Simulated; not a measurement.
# Zr3SnO8: the cell at several levels of theory

Aim: relax Zr3SnO8, tetragonal host with PBE, r2SCAN and PBEsol and see how far the functionals disagree on the cell. This is a trial cell built on a prototype, not taken from a measured structure, and it needn't be the compound's ground state.

Code: an electronic-structure code. PAW datasets, plane waves, zero pressure. No spin polarisation. The prototype was imposed, so other structures may be more stable.

### Step 1. The structure to begin with

This is the cell as the run starts from it, not yet at rest; its lengths are not the crystal's.

Space group Pmm2 (No. 25), orthorhombic; a = 3.471 Å, b = 6.941 Å, c = 5.045 Å in the conventional setting, 10.13 Å³ an atom. Around Zr lie 4 O at 2.00 Å; around Sn lie 4 O at 2.00 Å; around O lie 2 Zr at 2.00 Å; around O lie 1 Sn at 2.00 Å and 1 Zr at 2.00 Å.

Coordinates:

```
CELL_PARAMETERS angstrom
3.47069 0.00000 0.00000
0.00000 6.94137 0.00000
0.00000 0.00000 5.04492
ATOMIC_POSITIONS crystal
Zr 0.50000 0.25000 0.50000
Sn 0.00000 0.00000 0.00000
O 0.50000 0.00000 0.30279
O 0.00000 0.25000 0.19721
O 0.00000 0.25000 0.69721
O 0.50000 0.00000 0.80279
Zr 0.50000 0.75000 0.50000
Zr 0.00000 0.50000 0.00000
O 0.50000 0.50000 0.30279
O 0.00000 0.75000 0.19721
O 0.00000 0.75000 0.69721
O 0.50000 0.50000 0.80279
```

### Step 2. Relaxing with PBE

Input file input.yaml:

```yaml
crystal:
  lattice:
    - [3.47068613, 0.0, 0.0]
    - [0.0, 6.94137226, 0.0]
    - [0.0, 0.0, 5.04491553]
  atoms:
    - { symbol: Zr, position: [0.5, 0.25, 0.5] }
    - { symbol: Sn, position: [0.0, 0.0, 0.0] }
    - { symbol: O, position: [0.5, 0.0, 0.30279212] }
    - { symbol: O, position: [0.0, 0.25, 0.19720788] }
    - { symbol: O, position: [0.0, 0.25, 0.69720788] }
    - { symbol: O, position: [0.5, 0.0, 0.80279212] }
    - { symbol: Zr, position: [0.5, 0.75, 0.5] }
    - { symbol: Zr, position: [0.0, 0.5, 0.0] }
    - { symbol: O, position: [0.5, 0.5, 0.30279212] }
    - { symbol: O, position: [0.0, 0.75, 0.19720788] }
    - { symbol: O, position: [0.0, 0.75, 0.69720788] }
    - { symbol: O, position: [0.5, 0.5, 0.80279212] }
kpoints:
  mp_grid: { grid: [6, 4, 6] }
hamiltonian:
  xc: pbe
scf:
  occupations: { method: fermi_dirac, width: 0.02 }
relax:
  f_tol: 0.005
  cell: {}
output:
  write_density: true
  write_potential: true
  elf: true
  volumetric_format: npy
```

Log:

```text
Engine: dft, x86_64-unknown-linux-gnu
Pseudopotentials: kind: paw
Pseudopotential: Zr, paw, valence charge 12, recommended cutoff 420 eV (normal), Zr.paw
Pseudopotential: Sn, paw, valence charge 14, recommended cutoff 420 eV (normal), Sn.paw
Pseudopotential: O, paw, valence charge 6, recommended cutoff 420 eV (normal), O.paw
Functional definition: PBE
  parameter kappa = 0.804
  parameter beta = 0.06672455060314922
  exchange = pbe_x(kappa = kappa, mu = beta*pi^2/3)
  correlation = pbe_c(beta = beta)
Crystal: 12 atoms, lattice volume = 121.539 Å³
Basis set: ecut = 420 eV, 2413 PW (Γ), exchange–correlation on 48×96×72 points (8 copies of the dense FFT grid, shifted against one another)
Bands: 61, of which v1, the nominal top of the filled ones, is band 49 counted from 1 (48 counted from 0)
Symmetry: 4 space group operations
Space group: Pmm2 (ITA 25), of the structure as read, at distance tolerance 5.0e-5 Å
k-points: 48 of 144 (time reversal used)
Non-local potential: Zr, projectors of the file, l = 0: 3, l = 1: 2, l = 2: 2, l = 3: 2
Non-local potential: Sn, projectors of the file, l = 0: 2, l = 1: 2, l = 2: 2, l = 3: 2
Non-local potential: O, projectors of the file, l = 0: 2, l = 1: 2, l = 2: 1
PAW form: soft (Blöchl's): semilocal exchange-correlation on the pseudo side does not see the compensation charge
PAW one-centre angular grid: Zr, 590 points (default); XC on 64 Gauss nodes
PAW one-centre angular grid: Sn, 590 points (default); XC on 64 Gauss nodes
PAW one-centre angular grid: O, 110 points (default); XC on 64 Gauss nodes
Initial density: superposition of atomic densities (neutral atoms: chi_scale 0, normalization atom), corrected by the library's trained network
Initial wavefunctions: pseudopotential atomic-orbital guess
Functional: x = pbe(κ = 0.804, μ = 0.2195149727645171), c = pbe(β = 0.06672455060314922)
SCF iter   1: F=—  HF=-23128.455507 eV  |F-HF|=—  |Δ(HF+E_count)|=         —  Δρ=4.59e-3  dr2=1.30e-2  ethr=1.77e-3  ⟨swp⟩=6.1  Hψ=11203  notcnv=0  defer=1
preconditioner: auto → Resta (q_TF=auto, 2.632 Å⁻¹)  ε∞=4.3  [insulator: Δε(μ)=3.410 eV  Ē_g=17.891 eV  σ=0.020 eV  W_gap=1.00  n_scr=38 (ndim 8)  ℏωp=32.3 eV  f_vac=0.013  D(μ)=0.00/eV (n_scr^D=0)  ε∞_Penn≈4.3]
SCF iter   2: F=—  HF=-23128.455370 eV  |F-HF|=—  |Δ(HF+E_count)|=   1.38e-4  Δρ=2.38e-3  dr2=2.46e-3  ethr=1.32e-5  ⟨swp⟩=2.0  Hψ=5218  notcnv=0  defer=280
SCF iter   3: F=—  HF=-23128.455918 eV  |F-HF|=—  |Δ(HF+E_count)|=   5.49e-4  Δρ=8.89e-4  dr2=6.23e-4  ethr=2.51e-6  ⟨swp⟩=2.1  Hψ=4078  notcnv=0  defer=280
SCF iter   4: F=—  HF=-23128.456095 eV  |F-HF|=—  |Δ(HF+E_count)|=   1.77e-4  Δρ=1.71e-4  dr2=2.49e-5  ethr=6.35e-7  ⟨swp⟩=2.0  Hψ=3934  notcnv=0  defer=280
SCF iter   5: F=—  HF=-23128.455647 eV  |F-HF|=—  |Δ(HF+E_count)|=   4.48e-4  Δρ=8.48e-5  dr2=7.12e-6  ethr=2.54e-8  ⟨swp⟩=2.0  Hψ=4217  notcnv=0  defer=280
SCF iter   6: F=—  HF=-23128.455647 eV  |F-HF|=—  |Δ(HF+E_count)|=   4.57e-7  Δρ=2.69e-5  dr2=7.51e-7  ethr=7.26e-9  ⟨swp⟩=2.0  Hψ=4099  notcnv=0  defer=280
SCF iter   7: F=—  HF=-23128.455648 eV  |F-HF|=—  |Δ(HF+E_count)|=   2.89e-7  Δρ=9.38e-6  dr2=1.05e-7  ethr=7.66e-10  ⟨swp⟩=2.0  Hψ=4039  notcnv=0  defer=280
SCF iter   8: F=-23128.455648 eV  HF=-23128.455648 eV  |F-HF|=5.64e-10  |Δ(HF+E_count)|=   4.80e-8  Δρ=4.39e-6  dr2=1.88e-8  ethr=1.02e-10  ⟨swp⟩=10.6  Hψ=24571  notcnv=0
SCF 1 converged in 8 iterations: F = -23128.455648 eV  dr2 = 1.88e-8
relax step   1: F+E_penalty+E_count = -23128.45564766 eV  Δ(F+E_penalty+E_count) = +0.000e0 eV  max|allowed force component| = 6.674e-1 eV/Å  Δτ_max = 0.0000 Å  P = +36.676 GPa  Ω = 121.539 Å³  (8 SCF iters, dr2 threshold 1.00e-7 eV, accepted)
[... from here on, the SCF cycles and remarks between the steps are left out ...]
relax step   2: F+E_penalty+E_count = -23130.03188190 eV  Δ(F+E_penalty+E_count) = -1.576e0 eV  max|allowed force component| = 4.538e-1 eV/Å  Δτ_max = 0.0365 Å  P = +0.074 GPa  Ω = 137.717 Å³  energy of the carried Pulay correction = -8.543e-2 eV  (9 SCF iters, dr2 threshold 1.20e-6 eV, accepted)
relax step   3: F+E_penalty+E_count = -23130.04863291 eV  Δ(F+E_penalty+E_count) = -1.675e-2 eV  max|allowed force component| = 1.577e-1 eV/Å  Δτ_max = 0.0301 Å  P = -0.136 GPa  Ω = 138.071 Å³  energy of the carried Pulay correction = -8.718e-2 eV  (6 SCF iters, dr2 threshold 1.20e-6 eV, accepted)
relax step   4: F+E_penalty+E_count = -23130.05824816 eV  Δ(F+E_penalty+E_count) = -9.615e-3 eV  max|allowed force component| = 1.775e-1 eV/Å  Δτ_max = 0.0333 Å  P = -0.132 GPa  Ω = 138.486 Å³  energy of the carried Pulay correction = -8.923e-2 eV  (6 SCF iters, dr2 threshold 1.20e-6 eV, accepted)
relax step   5: F+E_penalty+E_count = -23130.05239364 eV  Δ(F+E_penalty+E_count) = +5.855e-3 eV  max|allowed force component| = 3.737e-1 eV/Å  Δτ_max = 0.0412 Å  P = +0.102 GPa  Ω = 138.627 Å³  energy of the carried Pulay correction = -8.993e-2 eV  (7 SCF iters, dr2 threshold 1.20e-6 eV, rejected (line search))
relax step   6: F+E_penalty+E_count = -23130.06199690 eV  Δ(F+E_penalty+E_count) = -3.749e-3 eV  max|allowed force component| = 7.355e-2 eV/Å  Δτ_max = 0.0201 Å  P = -0.053 GPa  Ω = 138.604 Å³  energy of the carried Pulay correction = -8.981e-2 eV  (11 SCF iters, accepted)
relax step   7: F+E_penalty+E_count = -23130.06222230 eV  Δ(F+E_penalty+E_count) = -2.254e-4 eV  max|allowed force component| = 4.160e-2 eV/Å  Δτ_max = 0.0125 Å  P = +0.025 GPa  Ω = 138.689 Å³  energy of the carried Pulay correction = -9.023e-2 eV  (6 SCF iters, dr2 threshold 3.38e-7 eV, accepted)
relax step   8: F+E_penalty+E_count = -23130.06246309 eV  Δ(F+E_penalty+E_count) = -2.408e-4 eV  max|allowed force component| = 1.918e-2 eV/Å  Δτ_max = 0.0057 Å  P = -0.005 GPa  Ω = 138.682 Å³  energy of the carried Pulay correction = -9.019e-2 eV  (6 SCF iters, dr2 threshold 1.08e-7 eV, accepted)
relax step   9: F+E_penalty+E_count = -23130.06259858 eV  Δ(F+E_penalty+E_count) = -1.355e-4 eV  max|allowed force component| = 2.056e-2 eV/Å  Δτ_max = 0.0041 Å  P = -0.009 GPa  Ω = 138.662 Å³  energy of the carried Pulay correction = -9.009e-2 eV  (7 SCF iters, dr2 threshold 2.30e-8 eV, accepted)
relax step  10: F+E_penalty+E_count = -23130.06263482 eV  Δ(F+E_penalty+E_count) = -3.624e-5 eV  max|allowed force component| = 1.223e-3 eV/Å  Δτ_max = 0.0011 Å  P = +0.003 GPa  Ω = 138.659 Å³  energy of the carried Pulay correction = -9.008e-2 eV  (5 SCF iters, dr2 threshold 2.64e-8 eV, accepted)
relax step  11: F+E_penalty+E_count = -23130.24232414 eV  Δ(F+E_penalty+E_count) = -1.797e-1 eV  max|allowed force component| = 1.108e-2 eV/Å  Δτ_max = 0.0000 Å  P = +1.821 GPa  Ω = 138.659 Å³  stress off target by 2.07e0 GPa  SCF on the basis re-selected at this cell (its energy is not comparable with the rows above)  (9 SCF iters)
relax step  12: F+E_penalty+E_count = -23130.24252184 eV  Δ(F+E_penalty+E_count) = -1.977e-4 eV  max|allowed force component| = 5.735e-2 eV/Å  Δτ_max = 0.0205 Å  P = -0.169 GPa  Ω = 140.588 Å³  energy of the carried Pulay correction = -9.574e-3 eV  (7 SCF iters, dr2 threshold 1.20e-6 eV, accepted)
relax step  13: F+E_penalty+E_count = -23130.24445889 eV  Δ(F+E_penalty+E_count) = -1.937e-3 eV  max|allowed force component| = 1.321e-2 eV/Å  Δτ_max = 0.0070 Å  P = +0.015 GPa  Ω = 140.372 Å³  energy of the carried Pulay correction = -8.465e-3 eV  (6 SCF iters, dr2 threshold 2.06e-7 eV, accepted)
relax step  14: F+E_penalty+E_count = -23130.24443742 eV  Δ(F+E_penalty+E_count) = +2.148e-5 eV  max|allowed force component| = 6.692e-3 eV/Å  Δτ_max = 0.0023 Å  P = +0.002 GPa  Ω = 140.383 Å³  energy of the carried Pulay correction = -8.520e-3 eV  (6 SCF iters, dr2 threshold 1.09e-8 eV, accepted)
relax step  15: F+E_penalty+E_count = -23130.24444656 eV  Δ(F+E_penalty+E_count) = -9.139e-6 eV  max|allowed force component| = 1.018e-3 eV/Å  Δτ_max = 0.0003 Å  P = -0.002 GPa  Ω = 140.382 Å³  energy of the carried Pulay correction = -8.515e-3 eV  (5 SCF iters, dr2 threshold 2.80e-9 eV, accepted)
relax step  16: F+E_penalty+E_count = -23130.25329420 eV  Δ(F+E_penalty+E_count) = -8.848e-3 eV  max|allowed force component| = 1.092e-3 eV/Å  Δτ_max = 0.0000 Å  P = +0.027 GPa  Ω = 140.382 Å³  stress off target by 6.71e-2 GPa  SCF on the basis re-selected at this cell (its energy is not comparable with the rows above)  (6 SCF iters)
relax step  17: F+E_penalty+E_count = -23130.25311574 eV  Δ(F+E_penalty+E_count) = +1.785e-4 eV  max|allowed force component| = 1.423e-3 eV/Å  Δτ_max = 0.0007 Å  P = +0.009 GPa  Ω = 140.423 Å³  energy of the carried Pulay correction = -1.904e-4 eV  (6 SCF iters, dr2 threshold 1.13e-8 eV, accepted)
relax step  18: F+E_penalty+E_count = -23130.25332623 eV  Δ(F+E_penalty+E_count) = -2.105e-4 eV  max|allowed force component| = 1.373e-3 eV/Å  Δτ_max = 0.0000 Å  P = +0.009 GPa  Ω = 140.423 Å³  stress off target by 1.26e-2 GPa  SCF on the basis re-selected at this cell (its energy is not comparable with the rows above)  (5 SCF iters)
basis re-selected at this cell: Δ(F+E_penalty+E_count) = -2.105e-4 eV, ΔP = +0.000 GPa vs the last step (what re-selecting the basis moved, of the pressure what is left beyond the Pulay correction that the steps carried, after the strain that the cell walked since its last selection, with what the two solves' SCF thresholds leave and, on support functions, any second-order correction that the steps lacked; it is no measure of the basis error at this ecutwfc). This SCF's stress stands 1.26e-2 GPa from its target on what of the cell is left free (relax.cell.stress_tol is 5.00e-2 GPa) and its largest allowed force component is 1.37e-3 eV/Å (relax.f_tol is 5.00e-3 eV/Å): within both
SCF converged after 5 iterations
Free energy (F): -23130.253326 eV
Harris-Foulkes:  -23130.253326 eV  (|F-HF|=5.09e-11)
Internal energy: -23130.253326 eV  (E = F + TS)
E sigma→0 (E₀):  -23130.253326 eV
Fermi energy:    11.647243 eV
--- Per-component energies (eV) ---
  E_band       = -302.667401
  E_kinetic    = 2596.836690
  E_local      = -4945.060588  (includes V_loc(G=0)·N_el)
  E_nonlocal   = 581.360148
  E_hartree    = 1892.132719
  E_xc         = -1461.249896
  E_vxc        = -1427.464644  (∫ρ·V_xc dr)
  E_paw        = -14269.336776  (= ΣΔE_a)
  E_vpaw       = -892.624412  (= ΣTr[D̂ρ^β])
  E_aug_tail   = 0.019903  (compensation charges beyond the density's cutoff)
  E_ewald      = -7524.955525
  E_smearing   = -0.000000  (= −TS)
  E_closure    = 0.000000  (closes the sum)
  Σ components = -23130.253326   (vs F -23130.253326, Δ=0.00e0)
--- Forces (eV/Å), atoms counted from 1 ---
  atom   1  Zr     0.00000000     0.00026115     0.00062195
  atom   2  Sn    -0.00000000     0.00000000     0.00049554
  atom   3  O      0.00000000    -0.00000000    -0.00136735
  atom   4  O      0.00000000     0.00001191     0.00035265
  atom   5  O     -0.00000000     0.00061545     0.00063273
  atom   6  O      0.00000000     0.00000000    -0.00137267
  atom   7  Zr     0.00000000    -0.00026115     0.00062195
  atom   8  Zr    -0.00000000     0.00000000     0.00087672
  atom   9  O     -0.00000000    -0.00000000    -0.00095991
  atom  10  O      0.00000000    -0.00001191     0.00035265
  atom  11  O     -0.00000000    -0.00061545     0.00063273
  atom  12  O      0.00000000    -0.00000000    -0.00088204
  max |Σ_I F_I| component: 4.94e-6 eV/Å
--- Stress (GPa, compression-positive) ---
        0.007102       0.000000       0.000000
        0.000000       0.012628       0.000000
        0.000000       0.000000       0.008642
  P = ⅓ Tr σ = 0.0095 GPa (0.095 kbar)
--- Band table (eV; the first three rows and the last of 48) ---
  k-point 0: bands = ["-37.1996", "-37.0230", "-37.0096", "-15.5467", "-15.4408", "-15.3565", "-15.1876", "-15.1734", "-15.1224", "-15.0021", "-14.9908", "-14.9854", "-10.0917", "-9.8602", "-9.7012", "-9.6993", "-9.5375", "-7.4699", "-6.1982", "-6.1783", "-5.6945", "-5.5603", "-5.3718", "-5.3707", "-5.1691", "4.5980", "5.5235", "6.0318", "6.2210", "6.3269", "6.6502", "6.8613", "7.2949", "7.4036", "7.4713", "7.7564", "8.1773", "8.2460", "8.7127", "8.9234", "8.9238", "9.2808", "9.3061", "9.4503", "9.9587", "10.0592", "10.1238", "10.1988", "10.2403", "12.9761", "14.7430", "14.9163", "15.2384", "15.4844", "15.6491", "15.6592", "16.5451", "17.3659", "17.3765", "17.7323", "17.9448"]
[... 3 lines left out ...]
--- Relaxed structure (15 steps of the walk, 14 accepted, 3 SCFs on fresh bases) ---
  F+E_penalty+E_count = -23130.25332623 eV   max|allowed force component| = 1.373e-3 eV/Å   (the final SCF, on the basis selected at the relaxed cell)
  cell:  # Å, volume = 140.4226 Å³
    - [3.595057033971932, 8.771307249224639e-34, 5.690233502471456e-17]
    - [1.7542614498449277e-33, 7.286208803891413, 1.3494318844960984e-33]
    - [8.271202376327977e-17, 9.807527410684546e-34, 5.360801748808176]
  atoms:
    - { symbol: Zr, position: [0.49999999999999994, 0.2527599636466318, 0.49881629771858826] }
    - { symbol: Sn, position: [2.741328440089808e-18, -1.93615742339804e-20, 0.011324551837748326] }
    - { symbol: O, position: [0.49999999999999994, -1.93615742339804e-20, 0.3266671848875786] }
    - { symbol: O, position: [-2.7832978540167715e-18, 0.2484708663077987, 0.18570995061410198] }
    - { symbol: O, position: [-3.0577454359773682e-18, 0.2575265442475867, 0.6845761952336064] }
    - { symbol: O, position: [0.49999999999999994, -1.93615742339804e-20, 0.81941592124738] }
    - { symbol: Zr, position: [0.49999999999999994, 0.7472400363533679, 0.49881629771858826] }
    - { symbol: Zr, position: [-1.5943369205790788e-18, 0.4999999999999999, -0.006586277966511127] }
    - { symbol: O, position: [0.49999999999999994, 0.4999999999999999, 0.30426118519707646] }
    - { symbol: O, position: [-2.7832978540167704e-18, 0.7515291336922011, 0.18570995061410198] }
    - { symbol: O, position: [-3.0577454359773636e-18, 0.7424734557524132, 0.6845761952336064] }
    - { symbol: O, position: [0.49999999999999994, 0.4999999999999999, 0.8067125476641347] }
```

Run time: 83 s. Hardware: 1 × NVIDIA H100 80GB HBM3 with 2 threads of AMD EPYC 7R13 (Zen 3), shared host; peak host memory 1.1 GiB.

Step by step:

```tsv
step	energy change (meV/atom)	largest force (eV/Å)	pressure (GPa)	volume (Å³/atom)
1	0.0	0.6674	36.68	10.128
2	-131.4	0.4538	0.07	11.476
3	-132.7	0.1577	-0.14	11.506
4	-133.6	0.1775	-0.13	11.541
5*	-133.1	0.3737	0.10	11.552
6	-133.9	0.0736	-0.05	11.550
7	-133.9	0.0416	0.02	11.557
8	-133.9	0.0192	-0.01	11.557
9	-133.9	0.0206	-0.01	11.555
10	-133.9	0.0012	0.00	11.555
11	-148.9	0.0111	1.82	11.555
12	-148.9	0.0573	-0.17	11.716
13	-149.1	0.0132	0.01	11.698
14	-149.1	0.0067	0.00	11.699
15	-149.1	0.0010	0.00	11.698
16	-149.8	0.0011	0.03	11.698
17	-149.8	0.0014	0.01	11.702
18	-149.8	0.0014	0.01	11.702
```

A star marks a trial step that the optimiser took back.

Steps 11, 16 solve the same cell on a plane-wave basis chosen anew, so the energy can jump there without a move.

The table lists every geometry solved, with passes on a fresh basis, whose energies don't compare exactly with the rows above.

|  | before | after | change |
| --- | --- | --- | --- |
| a (Å) | 3.471 | 3.595 | +3.58 % |
| b (Å) | 6.941 | 7.286 | +4.97 % |
| c (Å) | 5.045 | 5.361 | +6.26 % |
| volume (Å³/atom) | 10.128 | 11.702 | +15.54 % |
| shortest distance (Å) | 2.000 | 2.038 | +1.86 % |
| space group | Pmm2 | Pmm2 | same |

Density in a lattice plane of the grid's cell (edges 7.29 and 5.36 Å, at 0.000 of the third edge), which holds Sn and O and Zr.

Ten even steps from '0' (0.02 e/Å³) to '9' (16.69 e/Å³):
```
420000000012221000000002
000000000000100000000000
000000110000000001100000
000002431000000013420000
000002331000000013320000
000000100000000000100000
000000000000000000000000
000000000000000000000000
000000000000000000000000
000001110000000001110000
000013421000000012431000
100012321000000012321000
631000100012221000100013
961000000012121000000016
```
Columns run along the first of these edges and rows up along the second, over one cell in 24 and 14 even steps from the bottom left corner. Atoms in the plane (fractional): Sn at (1.00, 0.01), O at (0.25, 0.19), O at (0.26, 0.68), Zr at (0.50, 0.99), O at (0.75, 0.19), O at (0.74, 0.68).

ELF in the same plane.

Ten even steps from ' ' (0.00) to '@' (0.83):
```
    ::::..        ==@@@@##@@@@==        ..::::  
::::::..::++****--..++%%@@%%++..--****++::..::::
......--%%@@@@@@@@++..........++@@@@@@@@%%--....
    ::**@@%%++##@@%%--      --%%@@##++%%@@**::  
    ::##@@%%++##@@%%==      ==%%@@##++%%@@##::  
    ..++%%@@@@@@%%**--      --**%%@@@@@@%%++..  
      ..--==++++==::..      ..::==++++==--..    
          ......                  ......        
      ..==**##**--..          ..--**##**==..    
    ..++%%@@@@@@%%==..      ..==%%@@@@@@%%++..  
....::**@@##++%%@@**..  ..  ..**@@%%++##@@**::..
::::::++@@##++%%@@==::**%%**::==@@%%++##@@++::::
    ..::##@@@@@@**--##@@%%@@##--**@@@@@@##::..  
    ..::::======..++@@++  ++@@++..======::::..  
```
Columns run along the first of these edges and rows up along the second, over one cell in 24 and 14 even steps from the bottom left corner. Atoms in the plane (fractional): Sn at (1.00, 0.01), O at (0.25, 0.19), O at (0.26, 0.68), Zr at (0.50, 0.99), O at (0.75, 0.19), O at (0.74, 0.68).

Both are smooth fields of the valence electrons: close to the nuclei they are not physical.

Outside the cores ELF peaks at 0.87 in the shell around O, 0.6 Å from O.

[end of part 1 of 3]
